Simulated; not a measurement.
This script for a ladder of methods at one geometry of ClH5O2Si2, SMILES O[SiH](Cl)O[SiH3] with the Python package of the program (0.2.0) holds a mistake.

Script `methods.py`:
```python
"""One geometry of ClH5O2Si2, method by method."""

from dataclasses import dataclass
from pathlib import Path

import dft as az
import numpy as np


@dataclass(frozen=True)
class Settings:
    basis: str = "cc-pVDZ"


settings = Settings()

geometry_ang = [
    ("O", (-0.5574, 2.2095, -1.0757)),
    ("Si", (0.1877, 0.8145, -0.928)),
    ("Cl", (-0.3831, -0.2671, -2.5799)),
    ("O", (-0.291, 0.0165, 0.3856)),
    ("Si", (0.1272, -1.2404, 1.3467)),
    ("H", (-1.5504, 2.1811, -1.2863)),
    ("H", (1.6846, 1.0084, -0.8946)),
    ("H", (1.4311, -0.8418, 2.0295)),
    ("H", (0.3466, -2.4366, 0.5945)),
    ("H", (-0.9123, -1.4953, 2.4112)),
]
mol = az.Crystal.molecule()
for symbol, xyz in geometry_ang:
    mol = mol.atom(symbol, xyz)

calc = (
    mol.calculation()
    .basis(gaussian=settings.basis)
    .spin("collinear", total=1)  # spin-polarised run
)

print("functional    E (Ha)        dipole (D)   HOMO (eV)  LUMO (eV)")
for name in ["r2scan0", "hse06", "revpbe", "hf"]:
    r = calc.functional(name).forces().orbitals().run(runs_dir="runs").report
    lines = Path(r["orbitals_path"]).read_text().splitlines()
    field_of = lambda key: [line.split("=")[1].strip() for line in lines if line.startswith(key)]
    orbitals = [(27.211386 * float(e), s, float(n)) for e, s, n in zip(field_of("Ene="), field_of("Spin="), field_of("Occup="))]
    homo = max(e for e, _, n in orbitals if n > 0.5)
    lumo = min(e for e, _, n in orbitals if n < 0.5)
    dipole = 4.803205 * np.linalg.norm(r["charge_distribution"]["dipole_moment_e_ang"])
    print(f"{name:10s} {r['free_energy_ev'] / 27.211386246:14.6f} {dipole:9.3f} {homo:11.3f} {lumo:10.3f}")
```

```console
$ python methods.py
functional    E (Ha)        dipole (D)   HOMO (eV)  LUMO (eV)
Traceback (most recent call last):
  File "methods.py", line 41, in <module>
    r = calc.functional(name).forces().orbitals().run(runs_dir="runs").report
        ~~~~~~~~~~~~~~~~~~~~~~~~~~~~~~~~~~~~~~~~~~~~~^^^^^^^^^^^^^^^^^
  ...
dft.GaussianBasisError: a molecule whose nuclei and cores have a total charge of 66 cannot have a net charge of 0 together with 1 unpaired electrons
$ echo $?
1
```
(Library frames cut from the traceback.)

What is wrong, and how is it mended?

The fault: the count of unpaired electrons doesn't fit the count of electrons. Mended:

```diff
--- before
+++ after
@@ -32,7 +32,3 @@
 
-calc = (
-    mol.calculation()
-    .basis(gaussian=settings.basis)
-    .spin("collinear", total=1)  # spin-polarised run
-)
+calc = mol.calculation().basis(gaussian=settings.basis)
```

With that change:

Running `python methods.py` prints:
```text
functional    E (Ha)        dipole (D)   HOMO (eV)  LUMO (eV)
r2scan0      -1192.611915     1.174      -9.111      0.714
hse06        -1192.209380     1.150      -8.423      0.094
revpbe       -1192.522699     1.139      -7.247     -0.319
hf           -1190.179180     1.172     -12.433      3.872
```

What to keep in mind:
- Total energies depend on the basis set; only differences at equal settings carry meaning.
- The geometry is a force-field or estimated start, not a minimum of this method, and the basis set is short of its limit. A lower total doesn't mark the better method: functionals have no common bound, and MP2 and coupled cluster aren't variational.
- Levels such as HOMO and LUMO are orbital energies: with these approximate functionals they aren't the ionisation energy and electron affinity, and their gap isn't the fundamental gap.
- For Al to Cl the sets with a tight d function, cc-pV(X+d)Z, are usual.
- hse06 follows the composition of plane-wave codes, whose totals differ by tens of mHa, up to about 0.1 Ha, from the form usual in Gaussian-basis programs (wpbeh).
- Hardware and time: 28 s on 1 thread of AMD EPYC 7R43 64-Core Processor (Zen 3), on a shared host, peak memory 0.34 GiB.
